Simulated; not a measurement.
**8 O2 in a periodic box: molecular dynamics**

The plan is to see how the packed molecules move, order and perhaps react. The start is relaxed first. Runs: 300 steps of 1 fs under a Langevin thermostat at 300 K; 200 steps of 1 fs under a Nosé-Hoover thermostat at 300 K. The molecules were packed at random to 1.256 g/cm³.

Program: an electronic-structure code. Level of theory: DFT PBE+D3(BJ), plane waves, PAW, scalar-relativistic, collinear spin. These are calculated values, not measurements.

### Step 1. Starting point

The cell holds 16 atoms (O16): a = 6.969 Å, b = 6.969 Å, c = 6.969 Å, α = 90.00°, β = 90.00°, γ = 90.00°.

As a file:

```cif
data_structure
_symmetry_space_group_name_H-M 'P 1'
_symmetry_Int_Tables_number 1
_cell_length_a 6.9686
_cell_length_b 6.9686
_cell_length_c 6.9686
_cell_angle_alpha 90.000
_cell_angle_beta 90.000
_cell_angle_gamma 90.000
_cell_volume 338.40
loop_
_atom_site_label
_atom_site_type_symbol
_atom_site_fract_x
_atom_site_fract_y
_atom_site_fract_z
_atom_site_occupancy
O1 O 0.90960 0.49729 0.80585 1
O2 O 0.81444 0.56244 0.94249 1
O3 O 0.24075 0.20315 0.03285 1
O4 O 0.27138 0.18674 0.85747 1
O5 O 0.74198 0.20820 0.60777 1
O6 O 0.72427 0.19312 0.43050 1
O7 O 0.28553 0.42054 0.57911 1
O8 O 0.21862 0.58615 0.57109 1
O9 O 0.38454 0.82346 0.39748 1
O10 O 0.36222 0.99924 0.37354 1
O11 O 0.61680 0.98044 0.87593 1
O12 O 0.63141 0.86471 0.01143 1
O13 O 0.06188 0.85163 0.01903 1
O14 O 0.03817 0.81851 0.84494 1
O15 O 0.71763 0.58871 0.46794 1
O16 O 0.89556 0.60560 0.47288 1
```

### Step 2. Relaxing the start

input.yaml

```yaml
crystal:
  lattice:
    - [6.968567, 0.0, 0.0]
    - [0.0, 6.968567, 0.0]
    - [0.0, 0.0, 6.968567]
  atoms:
    - { symbol: O, position: [0.9095965, 0.4972948, 0.8058513], spin: 1.0 }
    - { symbol: O, position: [0.8144445, 0.5624379, 0.942492], spin: 1.0 }
    - { symbol: O, position: [0.240751, 0.2031512, 1.0328523], spin: 1.0 }
    - { symbol: O, position: [0.2713809, 0.1867369, 0.8574652], spin: 1.0 }
    - { symbol: O, position: [0.741976, 0.2082018, 0.607775], spin: 1.0 }
    - { symbol: O, position: [0.72427, 0.1931173, 0.4304979], spin: 1.0 }
    - { symbol: O, position: [0.2855257, 0.4205404, 0.5791149], spin: 1.0 }
    - { symbol: O, position: [0.2186203, 0.5861529, 0.5710911], spin: 1.0 }
    - { symbol: O, position: [0.3845442, 0.8234602, 0.397475], spin: 1.0 }
    - { symbol: O, position: [0.3622223, 0.9992359, 0.3735403], spin: 1.0 }
    - { symbol: O, position: [0.6167982, 0.9804428, 0.8759255], spin: 1.0 }
    - { symbol: O, position: [0.6314057, 0.8647139, 1.0114308], spin: 1.0 }
    - { symbol: O, position: [0.0618833, 0.8516346, 1.0190321], spin: 1.0 }
    - { symbol: O, position: [0.0381691, 0.818515, 0.8449374], spin: 1.0 }
    - { symbol: O, position: [0.7176339, 0.58871, 0.467942], spin: 1.0 }
    - { symbol: O, position: [0.8955621, 0.6056046, 0.4728754], spin: 1.0 }
magnetization:
  spin_polarized: true
basis:
  ecutwfc: 420.0
kpoints:
  mp_grid: { grid: [1, 1, 1] }
hamiltonian:
  xc: pbe
  dispersion: d3bj
scf:
  occupations: { method: fermi_dirac, width: 0.05 }
  lower_state_search: "off"
relax:
  f_tol: 0.3
  max_steps: 15
  adjacent_minimum: "off"
```

Run with:

```console
$ dft run input.yaml --threads 1 --pin off --max-ram 3072MiB --backend cpu --events-out ev --progress --plain --runs-dir out
```

Log, shortened:

```text
Warning: RAYON_NUM_THREADS=1 ignored (pool sized by the plan → 1); use --threads N
[...]
Pseudopotentials: kind: paw
Pseudopotential: O, paw, valence charge 6, recommended cutoff 420 eV (normal), O.paw
Functional definition: PBE
[...]
Crystal: 16 atoms, lattice volume = 338.400 Å³
Basis set: ecut = 420 eV, 6619 PW (Γ), exchange–correlation on 96×96×96 points (8 copies of the dense FFT grid, shifted against one another)
Bands: 72, of which v1, the nominal top of the filled ones, is band 48 counted from 1 (47 counted from 0)
Symmetry: 1 space group operations
Space group: P1 (ITA 1), of the structure as read, at distance tolerance 7.0e-5 Å
Magnetic group: BNS 1.1 (UNI 1), of the structure as read, at distance tolerance 7.0e-5 Å
k-points: 1
[...]
relax step   1: F+E_penalty+E_count = -9038.58432623 eV  Δ(F+E_penalty+E_count) = +0.000e0 eV  max|allowed force component| = 2.260e0 eV/Å  Δτ_max = 0.0000 Å  (9 SCF iters, dr2 threshold 1.00e-4 eV, accepted)
[...]
relax step   2: F+E_penalty+E_count = -9039.38989219 eV  Δ(F+E_penalty+E_count) = -8.056e-1 eV  max|allowed force component| = 1.360e0 eV/Å  Δτ_max = 0.1989 Å  (7 SCF iters, dr2 threshold 1.00e-4 eV, accepted)
[...]
spin=Collinear: Resta preconditioning applied to the charge; magnetization (m = ρ↑ − ρ↓) channel mixes plain (no charge-response kernel on spin).
SCF iter   2: F=—  HF=-9039.112520 eV  |F-HF|=—  |Δ(HF+E_count)|=   3.53e-1  Δρ=2.19e-2 (↑2.19e-2 ↓1.16e-2)  dr2=2.42e-1  dr2_m=6.47e-1  M=16.000 μB ∫|m|=16.271 μB  β_m=0.44  ethr=1.30e-3  ⟨swp⟩=2.0  Hψ=216  notcnv=0  defer=21
[...]
```

### Step 3. More of the same log: start relaxed

The log, continued:

```text
relax step   3: F+E_penalty+E_count = -9039.68857127 eV  Δ(F+E_penalty+E_count) = -2.987e-1 eV  max|allowed force component| = 1.927e0 eV/Å  Δτ_max = 0.1986 Å  (8 SCF iters, dr2 threshold 1.00e-4 eV, accepted)
preconditioner: auto → Resta (q_TF=auto, 2.212 Å⁻¹)  ε∞=2.9  [insulator: Δε(μ)=1.583 eV  Ē_g=13.244 eV  σ=0.050 eV  W_gap=1.00  n_scr=80 (ndim 8)  ℏωp=18.1 eV  f_vac=0.368  D(μ)=0.00/eV (n_scr^D=0)  ε∞_Penn≈2.9]
spin=Collinear: Resta preconditioning applied to the charge; magnetization (m = ρ↑ − ρ↓) channel mixes plain (no charge-response kernel on spin).
relax step   4: F+E_penalty+E_count = -9039.84080626 eV  Δ(F+E_penalty+E_count) = -1.522e-1 eV  max|allowed force component| = 1.280e0 eV/Å  Δτ_max = 0.2000 Å  (7 SCF iters, dr2 threshold 1.00e-4 eV, accepted)
preconditioner: auto → Resta (q_TF=auto, 2.212 Å⁻¹)  ε∞=2.9  [insulator: Δε(μ)=1.607 eV  Ē_g=13.270 eV  σ=0.050 eV  W_gap=1.00  n_scr=80 (ndim 8)  ℏωp=18.1 eV  f_vac=0.366  D(μ)=0.00/eV (n_scr^D=0)  ε∞_Penn≈2.9]
spin=Collinear: Resta preconditioning applied to the charge; magnetization (m = ρ↑ − ρ↓) channel mixes plain (no charge-response kernel on spin).
relax step   5: F+E_penalty+E_count = -9039.94802609 eV  Δ(F+E_penalty+E_count) = -1.072e-1 eV  max|allowed force component| = 7.470e-1 eV/Å  Δτ_max = 0.2000 Å  (7 SCF iters, dr2 threshold 1.00e-4 eV, accepted)
preconditioner: auto → Resta (q_TF=auto, 2.212 Å⁻¹)  ε∞=2.8  [insulator: Δε(μ)=1.622 eV  Ē_g=13.279 eV  σ=0.050 eV  W_gap=1.00  n_scr=80 (ndim 8)  ℏωp=18.1 eV  f_vac=0.365  D(μ)=0.00/eV (n_scr^D=0)  ε∞_Penn≈2.8]
spin=Collinear: Resta preconditioning applied to the charge; magnetization (m = ρ↑ − ρ↓) channel mixes plain (no charge-response kernel on spin).
relax step   6: F+E_penalty+E_count = -9040.02922976 eV  Δ(F+E_penalty+E_count) = -8.120e-2 eV  max|allowed force component| = 4.987e-1 eV/Å  Δτ_max = 0.1911 Å  (7 SCF iters, dr2 threshold 1.00e-4 eV, accepted)
preconditioner: auto → Resta (q_TF=auto, 2.212 Å⁻¹)  ε∞=2.9  [insulator: Δε(μ)=1.643 eV  Ē_g=13.255 eV  σ=0.050 eV  W_gap=1.00  n_scr=80 (ndim 8)  ℏωp=18.1 eV  f_vac=0.363  D(μ)=0.00/eV (n_scr^D=0)  ε∞_Penn≈2.9]
spin=Collinear: Resta preconditioning applied to the charge; magnetization (m = ρ↑ − ρ↓) channel mixes plain (no charge-response kernel on spin).
relax step   7: F+E_penalty+E_count = -9040.07480995 eV  Δ(F+E_penalty+E_count) = -4.558e-2 eV  max|allowed force component| = 7.884e-1 eV/Å  Δτ_max = 0.1948 Å  (11 SCF iters, accepted)
preconditioner: auto → Resta (q_TF=auto, 2.212 Å⁻¹)  ε∞=2.8  [insulator: Δε(μ)=1.689 eV  Ē_g=13.323 eV  σ=0.050 eV  W_gap=1.00  n_scr=80 (ndim 8)  ℏωp=18.1 eV  f_vac=0.363  D(μ)=0.00/eV (n_scr^D=0)  ε∞_Penn≈2.8]
spin=Collinear: Resta preconditioning applied to the charge; magnetization (m = ρ↑ − ρ↓) channel mixes plain (no charge-response kernel on spin).
relax step   8: F+E_penalty+E_count = -9040.12953032 eV  Δ(F+E_penalty+E_count) = -5.472e-2 eV  max|allowed force component| = 1.740e-1 eV/Å  Δτ_max = 0.2000 Å  (7 SCF iters, dr2 threshold 1.00e-4 eV, accepted)
preconditioner: auto → Resta (q_TF=auto, 2.212 Å⁻¹)  ε∞=2.8  [insulator: Δε(μ)=1.745 eV  Ē_g=13.317 eV  σ=0.050 eV  W_gap=1.00  n_scr=80 (ndim 8)  ℏωp=18.1 eV  f_vac=0.362  D(μ)=0.00/eV (n_scr^D=0)  ε∞_Penn≈2.8]
spin=Collinear: Resta preconditioning applied to the charge; magnetization (m = ρ↑ − ρ↓) channel mixes plain (no charge-response kernel on spin).
relax step   9: F+E_penalty+E_count = -9040.12953194 eV  Δ(F+E_penalty+E_count) = -1.620e-6 eV  max|allowed force component| = 1.731e-1 eV/Å  Δτ_max = 0.0000 Å  (4 SCF iters, accepted)
preconditioner: auto → Resta (q_TF=auto, 2.212 Å⁻¹)  ε∞=2.9  [insulator: Δε(μ)=1.758 eV  Ē_g=13.269 eV  σ=0.050 eV  W_gap=1.00  n_scr=80 (ndim 8)  ℏωp=18.1 eV  f_vac=0.360  D(μ)=0.00/eV (n_scr^D=0)  ε∞_Penn≈2.9]
spin=Collinear: Resta preconditioning applied to the charge; magnetization (m = ρ↑ − ρ↓) channel mixes plain (no charge-response kernel on spin).
relax step  10: F+E_penalty+E_count = -9040.14231911 eV  Δ(F+E_penalty+E_count) = -1.279e-2 eV  max|allowed force component| = 6.391e-1 eV/Å  Δτ_max = 0.1932 Å  (10 SCF iters, accepted)
preconditioner: auto → Resta (q_TF=auto, 2.212 Å⁻¹)  ε∞=2.9  [insulator: Δε(μ)=1.793 eV  Ē_g=13.233 eV  σ=0.050 eV  W_gap=1.00  n_scr=80 (ndim 8)  ℏωp=18.1 eV  f_vac=0.357  D(μ)=0.00/eV (n_scr^D=0)  ε∞_Penn≈2.9]
spin=Collinear: Resta preconditioning applied to the charge; magnetization (m = ρ↑ − ρ↓) channel mixes plain (no charge-response kernel on spin).
relax step  11: F+E_penalty+E_count = -9040.13118208 eV  Δ(F+E_penalty+E_count) = +1.114e-2 eV  max|allowed force component| = 1.227e0 eV/Å  Δτ_max = 0.1951 Å  (7 SCF iters, dr2 threshold 1.00e-4 eV, rejected (line search))
preconditioner: auto → Resta (q_TF=auto, 2.212 Å⁻¹)  ε∞=2.8  [insulator: Δε(μ)=1.816 eV  Ē_g=13.325 eV  σ=0.050 eV  W_gap=1.00  n_scr=80 (ndim 8)  ℏωp=18.1 eV  f_vac=0.360  D(μ)=0.00/eV (n_scr^D=0)  ε∞_Penn≈2.8]
spin=Collinear: Resta preconditioning applied to the charge; magnetization (m = ρ↑ − ρ↓) channel mixes plain (no charge-response kernel on spin).
relax step  12: F+E_penalty+E_count = -9040.16497191 eV  Δ(F+E_penalty+E_count) = -2.265e-2 eV  max|allowed force component| = 1.876e-1 eV/Å  Δτ_max = 0.0975 Å  (10 SCF iters, accepted)
Magnetization: 16.0000 μB (56.0000 up, 40.0000 down)
Absolute magnetization: 16.2927 μB (∫|ρ↑−ρ↓|, with the PAW one-centre terms)
Spin contamination: 0.0361 ħ² per cell (⟨S²⟩ above its minimum at these occupations)
Per-site moments (μB) at R_I (Å): [(0.5580268883154411, 0.5028052447857194), (0.5577826559746597, 0.5028052447857194), (0.5608046881940811, 0.5037876588745389), (0.5581441638557183, 0.5037876588745389), (0.5586032731934921, 0.5022948014439189), (0.554324557942419, 0.5022948014439189), (0.5594324053510382, 0.5030439210407971), (0.557186550867715, 0.5030439210407971), (0.5595771737361619, 0.5034780151126104), (0.5594250186413898, 0.5034780151126104), (0.5581336302833425, 0.5033463959128085), (0.5594757497155246, 0.5033463959128085), (0.559033182290183, 0.5032053501955115), (0.5574743936202217, 0.5032053501955115), (0.5576967511725461, 0.5029342838180306), (0.5577474317747252, 0.5029342838180306)]
[...]
Free energy (F): -9040.164972 eV
Harris-Foulkes:  -9040.164972 eV  (|F-HF|=4.80e-8)
Internal energy: -9040.164972 eV  (E = F + TS)
E sigma→0 (E₀):  -9040.164972 eV
Entropy (-TS):   -0.000000 eV (-0.000 meV/atom)
Fermi energy:    -1.242967 eV
--- Per-component energies (eV) ---
  E_band       = -1113.915907
  E_kinetic    = 2729.264880
  E_local      = -8834.653009  (includes V_loc(G=0)·N_el)
  E_nonlocal   = 783.114938
  E_hartree    = 3113.458443
  E_xc         = -1145.300333
  E_vxc        = -1457.744864  (∫ρ·V_xc dr)
  E_paw        = -2518.909913  (= ΣΔE_a)
  E_vpaw       = -560.852209  (= ΣTr[D̂ρ^β])
  E_aug_tail   = 0.037577  (compensation charges beyond the density's cutoff)
  E_ewald      = -3166.612967
  E_disp       = -0.564588  (pairwise vdW)
  E_smearing   = -0.000000  (= −TS)
  E_closure    = 0.000000  (closes the sum)
  Σ components = -9040.164972   (vs F -9040.164972, Δ=0.00e0)
--- Forces (eV/Å), atoms counted from 1 ---
  atom   1  O     -0.05314119     0.01370907     0.03712868
  atom   2  O      0.04794057    -0.01758029    -0.04431127
  atom   3  O      0.04806714    -0.17991905    -0.16508440
  atom   4  O     -0.05381698     0.18676503     0.18756910
  atom   5  O      0.00049800     0.00181137    -0.01620565
  atom   6  O      0.00241123    -0.00198924     0.00774831
  atom   7  O     -0.06042688     0.08916863     0.07592131
  atom   8  O      0.07540675    -0.09604115    -0.06178616
  atom   9  O     -0.10694002     0.14028817     0.02728639
  atom  10  O      0.10807663    -0.14047730    -0.02772036
  atom  11  O     -0.01246628    -0.09952041     0.13440431
  atom  12  O      0.00308447     0.10198557    -0.14832809
  atom  13  O     -0.04404859     0.04274010    -0.14508778
  atom  14  O      0.03966200    -0.03839240     0.13882086
  atom  15  O      0.11327292     0.03293303    -0.04013870
  atom  16  O     -0.10738756    -0.03562318     0.04004282
  max |Σ_I F_I| component: 2.59e-4 eV/Å
--- Relaxed structure (12 steps of the walk, 11 accepted, 0 SCFs on fresh bases) ---
  F+E_penalty+E_count = -9040.16497191 eV   max|allowed force component| = 1.876e-1 eV/Å
  atoms:
    - { symbol: O, position: [0.8478526101612857, 0.3975017314520677, 0.8706977345625465] }
    - { symbol: O, position: [0.704217451565929, 0.4419810077359184, 0.9600651831199639] }
    - { symbol: O, position: [0.232361920162843, 0.3842867381976498, 1.1403529172474833] }
    - { symbol: O, position: [0.2671010814563723, 0.25621577242907256, 1.0258684123556638] }
    - { symbol: O, position: [0.8200670828465142, 0.1339560374757392, 0.4789992999076132] }
    - { symbol: O, position: [0.7922804142819456, 0.1612450134286648, 0.3086551527753539] }
    - { symbol: O, position: [0.37431558738450277, 0.40190925517905407, 0.5774497842992313] }
    - { symbol: O, position: [0.27524014465637725, 0.5192449940696318, 0.6613630775118118] }
    - { symbol: O, position: [0.3773886367815343, 0.8579913636091299, 0.3855505906288251] }
    - { symbol: O, position: [0.26896792198473235, 0.9916844538490065, 0.41793953374670595] }
    - { symbol: O, position: [0.5716715025146633, 0.9831295411914684, 0.830795315458204] }
    - { symbol: O, position: [0.5816368216840913, 0.8810998225941084, 0.9727549181434874] }
    - { symbol: O, position: [0.09808489355966987, 0.8187538548351598, 0.9885717453611031] }
    - { symbol: O, position: [0.03505641355282702, 0.8701890982005077, 0.8335667622055792] }
    - { symbol: O, position: [0.7580159903944463, 0.620079189257953, 0.4534459042505453] }
    - { symbol: O, position: [0.9105252270122665, 0.6706823264948681, 0.3842218684258826] }
```

Run time: 36 s. Hardware: 1 thread of Arm Neoverse V2, shared host; peak memory 0.42 GiB.

Relaxation path:

| step | energy from step 1 (eV/cell) | largest force component (eV/Å) |
| --- | --- | --- |
| 1 | 0.0000 | 2.2599 |
| 2 | -0.8056 | 1.3595 |
| 3 | -1.1042 | 1.9271 |
| 4 | -1.2565 | 1.2796 |
| 5 | -1.3637 | 0.7470 |
| 6 | -1.4449 | 0.4987 |
| 7 | -1.4905 | 0.7884 |
| 8 | -1.5452 | 0.1740 |
| 9 | -1.5452 | 0.1731 |
| 10 | -1.5580 | 0.6391 |
| 11x | -1.5469 | 1.2274 |
| 12 | -1.5806 | 0.1876 |

Step 1 is the start. Step 9 solves the same geometry again. 1 step was tried and not accepted (marked x).

The atom that moved most is O3, by 1.47 Å.

### Step 4. Run 1

300 steps of 1 fs under a Langevin thermostat at 300 K, from the relaxed start.

input.yaml

```yaml
crystal:
  lattice:
    - [6.968567, 0.0, 0.0]
    - [0.0, 6.968567, 0.0]
    - [0.0, 0.0, 6.968567]
  atoms:
    - { symbol: O, position: [0.84785261, 0.39750173, 0.87069773], spin: 0.56 }
    - { symbol: O, position: [0.70421745, 0.44198101, 0.96006518], spin: 0.56 }
    - { symbol: O, position: [0.23236192, 0.38428674, 1.14035292], spin: 0.56 }
    - { symbol: O, position: [0.26710108, 0.25621577, 1.02586841], spin: 0.56 }
    - { symbol: O, position: [0.82006708, 0.13395604, 0.4789993], spin: 0.56 }
    - { symbol: O, position: [0.79228041, 0.16124501, 0.30865515], spin: 0.55 }
    - { symbol: O, position: [0.37431559, 0.40190926, 0.57744978], spin: 0.56 }
    - { symbol: O, position: [0.27524014, 0.51924499, 0.66136308], spin: 0.56 }
    - { symbol: O, position: [0.37738864, 0.85799136, 0.38555059], spin: 0.56 }
    - { symbol: O, position: [0.26896792, 0.99168445, 0.41793953], spin: 0.56 }
    - { symbol: O, position: [0.5716715, 0.98312954, 0.83079532], spin: 0.56 }
    - { symbol: O, position: [0.58163682, 0.88109982, 0.97275492], spin: 0.56 }
    - { symbol: O, position: [0.09808489, 0.81875385, 0.98857175], spin: 0.56 }
    - { symbol: O, position: [0.03505641, 0.8701891, 0.83356676], spin: 0.56 }
    - { symbol: O, position: [0.75801599, 0.62007919, 0.4534459], spin: 0.56 }
    - { symbol: O, position: [0.91052523, 0.67068233, 0.38422187], spin: 0.56 }
magnetization:
  spin_polarized: true
basis:
  ecutwfc: 420.0
kpoints:
  mp_grid: { grid: [1, 1, 1] }
hamiltonian:
  xc: pbe
  dispersion: d3bj
scf:
  occupations: { method: fermi_dirac, width: 0.05 }
  lower_state_search: "off"
md:
  timestep: 1
  n_steps: 300
  ensemble: nvt_langevin
  temperature: 300.0
  initial_velocities: maxwell_boltzmann
  seed: 999693
  friction: 0.02
```

Run with:

```console
$ dft run input.yaml --threads 1 --pin off --max-ram 3072MiB --backend cpu --events-out ev --progress --plain --runs-dir out
```

Log, shortened:

```text
Warning: md: disabling space-group detection — thermal motion breaks the input geometry's symmetry, so no spatial operation reduces the k-mesh or symmetrises the density; time reversal is kept, so that k and −k are solved as one point where they differ and the mesh holds both, and exact [...]
Warning: RAYON_NUM_THREADS=1 ignored (pool sized by the plan → 1); use --threads N
[...]
[... 3 set-up lines as earlier in the session ...]
[...]
Crystal: 16 atoms, lattice volume = 338.400 Å³
[...]
md step     2: t =     2.00 fs  T =   250.3 K  F+E_penalty+E_count = -9040.12687993 eV  E_kin = 0.517634 eV  (9 SCF iters)
[...]
md step     4: t =     4.00 fs  T =   215.8 K  F+E_penalty+E_count = -9040.05908190 eV  E_kin = 0.446354 eV  (8 SCF iters)
[...]
md step     6: t =     6.00 fs  T =   205.8 K  F+E_penalty+E_count = -9040.04978924 eV  E_kin = 0.425614 eV  (8 SCF iters)
md step     7: t =     7.00 fs  T =   238.8 K  F+E_penalty+E_count = -9040.07550275 eV  E_kin = 0.493791 eV  (8 SCF iters)
md step     8: t =     8.00 fs  T =   263.3 K  F+E_penalty+E_count = -9040.10667505 eV  E_kin = 0.544565 eV  (9 SCF iters)
```

### Step 5. The output, continued: dynamics from the start

The log, continued, shortened:

```text
md step     9: t =     9.00 fs  T =   272.7 K  F+E_penalty+E_count = -9040.13160134 eV  E_kin = 0.563975 eV  (9 SCF iters)
[...]
md step    27: t =    27.00 fs  T =   302.4 K  F+E_penalty+E_count = -9039.94957389 eV  E_kin = 0.625359 eV  (8 SCF iters)
[...]
md step    45: t =    45.00 fs  T =   332.4 K  F+E_penalty+E_count = -9040.05817800 eV  E_kin = 0.687507 eV  (9 SCF iters)
[...]
  atom   3  O      0.07823763    -0.97529533     0.10071259
  atom   4  O     -0.03596928     1.00896971    -0.00760990
  atom   5  O      0.57877638     0.79036722    -0.57909228
  atom   6  O     -0.64465003    -0.65883462     0.80776556
  atom   7  O      0.03871774    -0.16776452    -0.11903239
  atom   8  O      0.10786258    -0.10870127     0.06786009
[...]
--- MD trajectory: 300 steps, t = 0.0 → 300.0 fs ---
  final state: T = 285.9 K   F+E_penalty+E_count = -9039.77093442 eV   E_kin = 0.591282 eV
```

It took 16 min on 1 thread of Arm Neoverse V2, shared host; peak memory 0.42 GiB.

### Step 6. Frames and traces

One step in 12; energies are changes from step 0; msd is the mean square displacement from the start, the centre of mass held:

| time (fs) | T (K) | potential energy change (meV/atom) | msd O (Å²) |
| --- | --- | --- | --- |
| 0.0 | 281 | 0.0 | 0.000 |
| 12.0 | 291 | 2.7 | 0.004 |
| 24.0 | 344 | 7.9 | 0.019 |
| 36.0 | 272 | 10.0 | 0.041 |
| 48.0 | 285 | 10.9 | 0.066 |
| 60.0 | 277 | 12.7 | 0.096 |
| 72.0 | 380 | 15.7 | 0.123 |
| 84.0 | 339 | 14.9 | 0.152 |
| 96.0 | 297 | 14.4 | 0.180 |
| 108.0 | 248 | 15.3 | 0.208 |
| 120.0 | 277 | 16.9 | 0.238 |
| 132.0 | 304 | 21.6 | 0.264 |
| 144.0 | 297 | 21.3 | 0.282 |
| 156.0 | 317 | 23.1 | 0.299 |
| 168.0 | 280 | 23.5 | 0.319 |
| 180.0 | 265 | 21.9 | 0.340 |
| 192.0 | 295 | 17.6 | 0.369 |
| 204.0 | 375 | 20.1 | 0.390 |
| 216.0 | 374 | 24.9 | 0.427 |
| 228.0 | 266 | 30.2 | 0.460 |
| 240.0 | 296 | 35.0 | 0.505 |
| 252.0 | 335 | 39.5 | 0.542 |
| 264.0 | 274 | 34.4 | 0.572 |
| 276.0 | 387 | 33.6 | 0.581 |
| 288.0 | 332 | 27.7 | 0.595 |
| 300.0 | 286 | 24.6 | 0.609 |

time (fs), T (K) and a bar:
```
      0.0        281 #####
     13.0        321 ############
     26.0        289 ######
     39.0        319 ###########
     52.0        292 #######
     65.0        335 ##############
     78.0        355 ##################
     91.0        253 
    104.0        306 #########
    117.0        348 ################
    130.0        333 ##############
    143.0        323 ############
    157.0        308 ##########
    170.0        288 ######
    183.0        291 #######
    196.0        359 ##################
    209.0        427 ##############################
    222.0        318 ###########
    235.0        341 ###############
    248.0        292 #######
    261.0        252 
    274.0        295 #######
    287.0        336 ##############
    300.0        286 ######
```

Pair distribution over the second half of the run:

| r (Å) | g O–O |
| --- | --- |
| 0.68 | 0.00 |
| 0.84 | 0.00 |
| 1.00 | 0.00 |
| 1.16 | 4.60 |
| 1.32 | 2.91 |
| 1.48 | 0.00 |
| 1.64 | 0.00 |
| 1.80 | 0.00 |
| 1.96 | 0.00 |
| 2.12 | 0.00 |
| 2.28 | 0.02 |
| 2.44 | 0.07 |
| 2.60 | 0.32 |
| 2.76 | 0.60 |
| 2.92 | 0.74 |
| 3.08 | 1.05 |
| 3.24 | 1.39 |
| 3.40 | 1.56 |

First peaks of g(r) (not always the tallest), and, where a minimum follows, the mean number of second-named atoms round a first-named one up to the next minimum:

| pair | peak (Å) | height | minimum (Å) | neighbours |
| --- | --- | --- | --- | --- |
| O–O | 1.24 | 6.7 | 1.40 | 1.0 |

(Continued in part 2 of 2.)
